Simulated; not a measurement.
# ScAs2: what a guessed cell relaxes into, part 2 of 2

Aim: relax a trial structure of ScAs2 and see where it ends.

DFT PBE, scalar-relativistic, plane waves, PAW. The steps go on from the part before.

## Step 4: Another rough relaxation

The end of the coarse run is made exact in the group found at a tolerance of 0.06 Å and reduced to its primitive cell.

The input, input.yaml:

```yaml
crystal:
  lattice:
    - [4.5108724882, 0.0, 0.0]
    - [-2.2554362441, 3.906530168, 0.0]
    - [0.0, 0.0, 3.4384802541]
  atoms:
    - { symbol: Sc, position: [0.0, 0.0, 0.5] }
    - { symbol: As, position: [0.3333333333, 0.6666666667, 0.0] }
    - { symbol: As, position: [0.6666666667, 0.3333333333, 0.0] }
basis:
  ecutwfc: 420
kpoints:
  mp_grid: { grid: [6, 6, 6] }
hamiltonian:
  xc: pbe
scf:
  occupations: { method: gaussian, width: 0.1 }
  lower_state_search: "off"
output:
  forces: true
  stress: true
  eigenvalues: true
relax:
  adjacent_minimum: "off"
  f_tol: 0.04
  max_steps: 70
  cell: { stress_tol: 0.4 }
```

Started as:

```
> dft run input.yaml --threads 1 --pin off --max-ram 2560MiB --backend cpu --events-out ev --progress --plain --runs-dir out
```

The log of the run (excerpt; [...] marks lines left out):

```text
Warning: RAYON_NUM_THREADS=1 ignored (pool sized by the plan → 1); use --threads N
[...]
Pseudopotentials: kind: paw
Pseudopotential: Sc, paw, valence charge 11, recommended cutoff 420 eV (normal), Sc.paw
Pseudopotential: As, paw, valence charge 15, recommended cutoff 420 eV (normal), As.paw
Functional definition: PBE
[...]
Crystal: 3 atoms, lattice volume = 60.592 Å³
Basis set: ecut = 420 eV, 1193 PW (Γ), exchange–correlation on 64×64×48 points (8 copies of the dense FFT grid, shifted against one another)
Bands: 25, of which v1, the nominal top of the filled ones, is band 21 counted from 1 (20 counted from 0)
Symmetry: 24 space group operations
Space group: P6/mmm (ITA 191), of the structure as read, at distance tolerance 3.9e-5 Å
k-points: 28 of 216
[...]
SCF iter   1: F=—  HF=-11849.190547 eV  |F-HF|=—  |Δ(HF+E_count)|=         —  Δρ=5.42e-3  dr2=2.09e-2  ethr=1.77e-3  ⟨swp⟩=5.1  Hψ=2497  notcnv=0
[...]
  atom   2  As     0.00000000     0.00000000     0.00000000
  atom   3  As     0.00000000    -0.00000000     0.00000000
[...]
--- Stress (GPa, compression-positive) ---
       -0.167172      -0.000000       0.000000
       -0.000000      -0.167172       0.000000
        0.000000       0.000000      -0.030576
  P = ⅓ Tr σ = -0.1216 GPa (-1.216 kbar)
--- Band table (eV; the first three rows and the last of 28) ---
[... band rows left out ...]
[...]
--- Relaxed structure (3 steps of the walk, 2 accepted, 1 SCFs on fresh bases) ---
  F+E_penalty+E_count = -11849.19240455 eV   max|allowed force component| = 3.392e-17 eV/Å   (the final SCF, on the basis selected at the relaxed cell)
  cell:  # Å, volume = 60.9547 Å³
    - [4.493767882464795, 0.0, 0.0]
    - [-2.2468839412323973, 3.891717144925116, 0.0]
    - [0.0, 0.0, 3.48542045011692]
  atoms:
    - { symbol: Sc, position: [6.206249387399596e-35, 1.0270889710942577e-35, 0.5] }
    - { symbol: As, position: [0.3333333333333333, 0.6666666666666666, 0.0] }
    - { symbol: As, position: [0.6666666666666666, 0.3333333333333333, 0.0] }
```

Run time: 10 s. Hardware: 1 thread of Arm Neoverse V2, shared host; peak memory 0.35 GiB.

The steps of the relaxation:

| step | energy from step 1 (eV/cell) | largest force component (eV/Å) | pressure (GPa) | volume (Å³) |
| --- | --- | --- | --- | --- |
| 1 | 0.0000 | 0.0000 | 0.07 | 60.59 |
| 2 | 0.0011 | 0.0000 | -0.45 | 61.49 |
| 3 | -0.0060 | 0.0000 | -0.12 | 60.95 |
| 4 | -0.0060 | 0.0000 | -0.12 | 60.95 |

Step 1 is the start. Step 4 repeats the geometry before it on a plane-wave basis chosen anew for that cell, so its energy need not be comparable with the rows above. Step 2 was tried and not accepted.

|  | before | after | change |
| --- | --- | --- | --- |
| a (Å) | 4.511 | 4.494 | -0.4 % |
| b (Å) | 4.511 | 4.494 | -0.4 % |
| c (Å) | 3.438 | 3.485 | +1.4 % |
| volume (Å³/atom) | 20.20 | 20.32 | +0.6 % |
| shortest distance (Å) | 2.604 | 2.594 | -0.4 % |
| space group (0.01 Å) | P6/mmm | P6/mmm | same |

The run keeps the 24 symmetry operations of the start, so it could not have lowered the symmetry.

## Step 5: Spin check on a coarse mesh

The input, input.yaml:

```yaml
crystal:
  lattice:
    - [4.4937678825, 0.0, 0.0]
    - [-2.2468839412, 3.8917171449, 0.0]
    - [0.0, 0.0, 3.4854204501]
  atoms:
    - { symbol: Sc, position: [0.0, 0.0, 0.5], spin: 1.0 }
    - { symbol: As, position: [0.3333333333, 0.6666666667, 0.0] }
    - { symbol: As, position: [0.6666666667, 0.3333333333, 0.0] }
basis:
  ecutwfc: 420
kpoints:
  mp_grid: { grid: [6, 6, 6] }
hamiltonian:
  xc: pbe
scf:
  occupations: { method: gaussian, width: 0.1 }
  lower_state_search: "off"
output:
  forces: true
  stress: true
  eigenvalues: true
  populations: true
magnetization:
  spin_polarized: true
```

Started as:

```
> dft run input.yaml --threads 1 --pin off --max-ram 2560MiB --backend cpu --events-out ev --progress --plain --runs-dir out
```

The log of the run (excerpt; [...] marks lines left out):

```text
[...]
SCF converged after 15 iterations
Magnetization: -0.0000 μB (20.5000 up, 20.5000 down)
Absolute magnetization: 0.0000 μB (∫|ρ↑−ρ↓|, with the PAW one-centre terms)
Spin contamination: 0.0000 ħ² per cell (⟨S²⟩ above its minimum at these occupations)
Per-site moments (μB) at R_I (Å): [(-3.9868248471072007e-7, 1.289242701878114), (3.255410957052812e-7, 1.0702222148551457), (3.2554109572036694e-7, 1.0702222148551457)]
Free energy (F): -11849.192405 eV
[...]
E sigma→0 (E₀):  -11849.188861 eV
Entropy (-TS):   -0.007088 eV (-2.363 meV/atom)
Fermi energy:    11.881277 eV
[...]
--- Forces (eV/Å), atoms counted from 1 ---
  atom   1  Sc     0.00000000     0.00000000     0.00000000
  atom   2  As    -0.00000000     0.00000000     0.00000000
  atom   3  As     0.00000000    -0.00000000     0.00000000
[...]
--- Stress (GPa, compression-positive) ---
       -0.167168       0.000000       0.000000
        0.000000      -0.167168       0.000000
        0.000000       0.000000      -0.030572
  P = ⅓ Tr σ = -0.1216 GPa (-1.216 kbar)
--- Band table (eV; the first three rows and the last of 56) ---
  k-point 0 ↑: bands = ["-38.4739", "-24.0346", "-24.0346", "-23.9895", "-23.9895", "-23.9546", "-23.9546", "-23.9509", "-23.9239", "-23.9239", "-23.8912", "-17.0805", "-17.0805", "-17.0438", "-2.1932", "4.3788", "7.2500", "7.2500", "10.6001", "11.2177", "11.3553", "11.3553", "13.4540", [...]
--- Löwdin populations: 3 sites ---
  site symbol       q [e]    m [muB]
     0     Sc     10.2839    -0.0000
     1     As     15.2668     0.0000
     2     As     15.2668     0.0000
  spilling = 0.004451 (of n_electrons = 41.000000)
```

It took 8.9 s on 1 thread of Arm Neoverse V2, shared host; peak memory 0.37 GiB.

Per atom:

```csv
atom,Löwdin electrons
Sc1,10.28
As2,15.27
As3,15.27
```

The Löwdin counts miss 0.18 of the 41 electrons, which the atomic orbitals do not span, so they are no charges.

The same cell is solved with trial moments on Sc. The largest site moment that stays is 0.00 μB and the cell's total 0.00 μB. The workflow keeps spin only above 0.25 μB on a site, so the next run goes without spin.

## Step 6: Full relaxation

The end of the coarse run is made exact in the group found at a tolerance of 0.06 Å and reduced to its primitive cell.

The input, input.yaml:

```yaml
crystal:
  lattice:
    - [4.4937678825, 0.0, 0.0]
    - [-2.2468839412, 3.8917171449, 0.0]
    - [0.0, 0.0, 3.4854204501]
  atoms:
    - { symbol: Sc, position: [0.0, 0.0, 0.5] }
    - { symbol: As, position: [0.3333333333, 0.6666666667, 0.0] }
    - { symbol: As, position: [0.6666666667, 0.3333333333, 0.0] }
basis:
  ecutwfc: 420
kpoints:
  mp_grid: { grid: [12, 12, 14] }
hamiltonian:
  xc: pbe
scf:
  occupations: { method: gaussian, width: 0.1 }
output:
  forces: true
  stress: true
  eigenvalues: true
relax:
  adjacent_minimum: "off"
  f_tol: 0.01
  max_steps: 80
  cell: { stress_tol: 0.05 }
```

Started as:

```
> dft run input.yaml --threads 1 --pin off --max-ram 2560MiB --backend cpu --events-out ev --progress --plain --runs-dir out
```

The log of the run (excerpt; [...] marks lines left out):

```text
Warning: RAYON_NUM_THREADS=1 ignored (pool sized by the plan → 1); use --threads N
[...]
[... 4 set-up lines as earlier in the session ...]
[...]
Crystal: 3 atoms, lattice volume = 60.955 Å³
Basis set: ecut = 420 eV, 1217 PW (Γ), exchange–correlation on 64×64×48 points (8 copies of the dense FFT grid, shifted against one another)
Bands: 25, of which v1, the nominal top of the filled ones, is band 21 counted from 1 (20 counted from 0)
[... 2 set-up lines as earlier in the session ...]
k-points: 152 of 2016
[...]
SCF iter   1: F=—  HF=-11849.178342 eV  |F-HF|=—  |Δ(HF+E_count)|=         —  Δρ=5.08e-3  dr2=1.33e-2  ethr=1.77e-3  ⟨swp⟩=5.1  Hψ=13587  notcnv=0
[...]
  atom   3  As     0.00000000    -0.00000000     0.00000000
[...]
--- Stress (GPa, compression-positive) ---
        0.023707      -0.000000       0.000000
       -0.000000       0.023707       0.000000
        0.000000       0.000000      -0.018031
  P = ⅓ Tr σ = 0.0098 GPa (0.098 kbar)
--- Band table (eV; the first three rows and the last of 152) ---
[... band rows left out ...]
[...]
--- Relaxed structure (3 steps of the walk, 3 accepted, 1 SCFs on fresh bases) ---
  F+E_penalty+E_count = -11849.17535709 eV   max|allowed force component| = 9.406e-17 eV/Å   (the final SCF, on the basis selected at the relaxed cell)
  cell:  # Å, volume = 60.6089 Å³
    - [4.497970435228037, -2.8894436767363048e-11, 2.932158877723404e-34]
    - [-2.248985217588995, 3.895356662393275, -2.7357414768615797e-34]
    - [2.274217712756907e-34, -1.1371088563784535e-34, 3.4591775783267997]
  atoms:
    - { symbol: Sc, position: [5.144767921594297e-35, -4.948792198002793e-35, 0.5] }
    - { symbol: As, position: [0.3333333333333333, 0.6666666666666666, 0.0] }
    - { symbol: As, position: [0.6666666666666666, 0.3333333333333333, 0.0] }
```

Run time: 49 s. Hardware: 1 thread of Arm Neoverse V2, shared host; peak memory 0.48 GiB.

Relaxation path:

```csv
step,energy from step 1 (eV/cell),largest force component (eV/Å),pressure (GPa),volume (Å³)
1,0.0000,0.0000,-0.28,60.95
2,-0.0009,0.0000,0.26,60.36
3,-0.0012,0.0000,0.01,60.61
4,-0.0011,0.0000,0.01,60.61
```

Step 1 is the start. Step 4 repeats the geometry before it on a plane-wave basis chosen anew for that cell, so its energy need not be comparable with the rows above.

|  | before | after | change |
| --- | --- | --- | --- |
| a (Å) | 4.494 | 4.498 | +0.1 % |
| b (Å) | 4.494 | 4.498 | +0.1 % |
| c (Å) | 3.485 | 3.459 | -0.8 % |
| volume (Å³/atom) | 20.32 | 20.20 | -0.6 % |
| shortest distance (Å) | 2.594 | 2.597 | +0.1 % |
| space group (0.01 Å) | P6/mmm | P6/mmm | same |

Forces and stress were held to the start's 24 operations: a distortion of lower symmetry was not tested.

## Step 7: Changing settings: xc_grid 2, hubbard.sites [{species: Sc, l: d, u_eff: 1.0}], hubbard.double_counting fll

The input, input.yaml:

```yaml
crystal:
  lattice:
    - [4.4979704352, 0.0, 0.0]
    - [-2.2489852176, 3.8953566624, 0.0]
    - [0.0, 0.0, 3.4591775783]
  atoms:
    - { symbol: Sc, position: [0.0, 0.0, 0.5] }
    - { symbol: As, position: [0.3333333333, 0.6666666667, 0.0] }
    - { symbol: As, position: [0.6666666667, 0.3333333333, 0.0] }
basis:
  ecutwfc: 420
  xc_grid: 2
kpoints:
  mp_grid: { grid: [12, 12, 14] }
hamiltonian:
  xc: pbe
  hubbard: { sites: [{ species: Sc, l: d, u_eff: 1.0 }], double_counting: fll }
scf:
  occupations: { method: gaussian, width: 0.1 }
output:
  forces: true
  eigenvalues: true
  stress: true
```

Started as:

```
> dft run input.yaml --threads 1 --pin off --max-ram 2560MiB --backend cpu --events-out ev --progress --plain --runs-dir out
```

The log of the run (excerpt; [...] marks lines left out):

```text
Warning: RAYON_NUM_THREADS=1 ignored (pool sized by the plan → 1); use --threads N
Sc: projections on atomic orbitals take those of the free atom [Ne] 3s2 3p6 3d1 4s2, of charge +0.00 (hamiltonian.pseudopotentials.projection_atoms); the dataset's partial waves leave at most 3.7e-7 of an orbital's norm unspanned inside its sphere
As: projections on atomic orbitals take those of the free atom [Ar] 3d10 4s2 4p3, of charge +0.00 (hamiltonian.pseudopotentials.projection_atoms); the dataset's partial waves leave at most 1.7e-6 of an orbital's norm unspanned inside its sphere
[...]
[... 4 set-up lines as earlier in the session ...]
[...]
Crystal: 3 atoms, lattice volume = 60.609 Å³
[...]
k-points: 152 of 2016
[...]
SCF iter   1: F=—  HF=-11849.023410 eV  |F-HF|=—  |Δ(HF+E_count)|=         —  Δρ=5.63e-2  dr2=3.99e0  ethr=3.10e-3  ⟨swp⟩=5.1  Hψ=13482  notcnv=0
[...]
SCF iter   9: F=-11848.428297 eV  HF=-11848.428297 eV  |F-HF|=3.35e-9  |Δ(HF+E_count)|=   1.45e-8  Δρ=2.82e-6  dr2=7.84e-9  ethr=2.44e-10  ⟨swp⟩=5.0  Hψ=12468  notcnv=0
[...]
SCF converged after 9 iterations
Free energy (F): -11848.428297 eV
[...]
E sigma→0 (E₀):  -11848.423421 eV
Entropy (-TS):   -0.009752 eV (-3.251 meV/atom)
Fermi energy:    12.152439 eV
[...]
--- Forces (eV/Å), atoms counted from 1 ---
  atom   1  Sc    -0.00000000     0.00000000     0.00000000
  atom   2  As     0.00000000     0.00000000     0.00000000
  atom   3  As     0.00000000    -0.00000000    -0.00000000
[...]
--- Stress (GPa, compression-positive) ---
        0.949071       0.000000      -0.000000
        0.000000       0.949071      -0.000000
       -0.000000      -0.000000       0.569204
  P = ⅓ Tr σ = 0.8224 GPa (8.224 kbar)
--- Band table (eV; the first three rows and the last of 152) ---
[... band rows left out ...]
[...]
Occupation matrices written to <dir>
```

Wall time 16 s (1 thread of Arm Neoverse V2, shared host); peak memory 0.61 GiB.

| run | ending | energy change | pressure (GPa) | gap (eV) | force (eV/Å) | cycles | time |
| --- | --- | --- | --- | --- | --- | --- | --- |
| step 6 | converged | 0 | 0.0 | 0.00 | 0.00 | - | 49 s |
| variant | converged | +249.0 meV/atom (U changed: no physical gain or loss) | 0.8 | 0.00 | 0.00 | 9 | 16 s |

Changing the Hubbard U moves the energy by +249.0 meV/atom, and the pressure goes from 0.0 to 0.8 GPa. The U term adds an energy of its own, so the shift says nothing about which run is better.

## Step 8: Results

This closing draws on all 2 parts. Changes of volume or cell count from the first structure of part 1.

| quantity | value |
| --- | --- |
| symmetry at the end (tolerance 0.05 Å) | space group P6/mmm (No. 191) |
| conventional cell | a = 4.498 Å, b = 4.498 Å, c = 3.459 Å, α = 90.00°, β = 90.00°, γ = 120.00° |
| volume | 20.20 Å³/atom |
| energy over the elements | -0.36 eV/atom |
| gap on the mesh | none (metal) |

In words: The symmetry goes from space group P6mm (No. 183) to space group P6/mmm (No. 191), and the volume per atom shrinks by 15.6 % from the first guess. It lies below the elements, which doesn't yet make it stable: competing phases were not computed in this session. No finished test with a distortion of lower symmetry is shown, so the end may be a saddle point. Other magnetic orders were not searched.
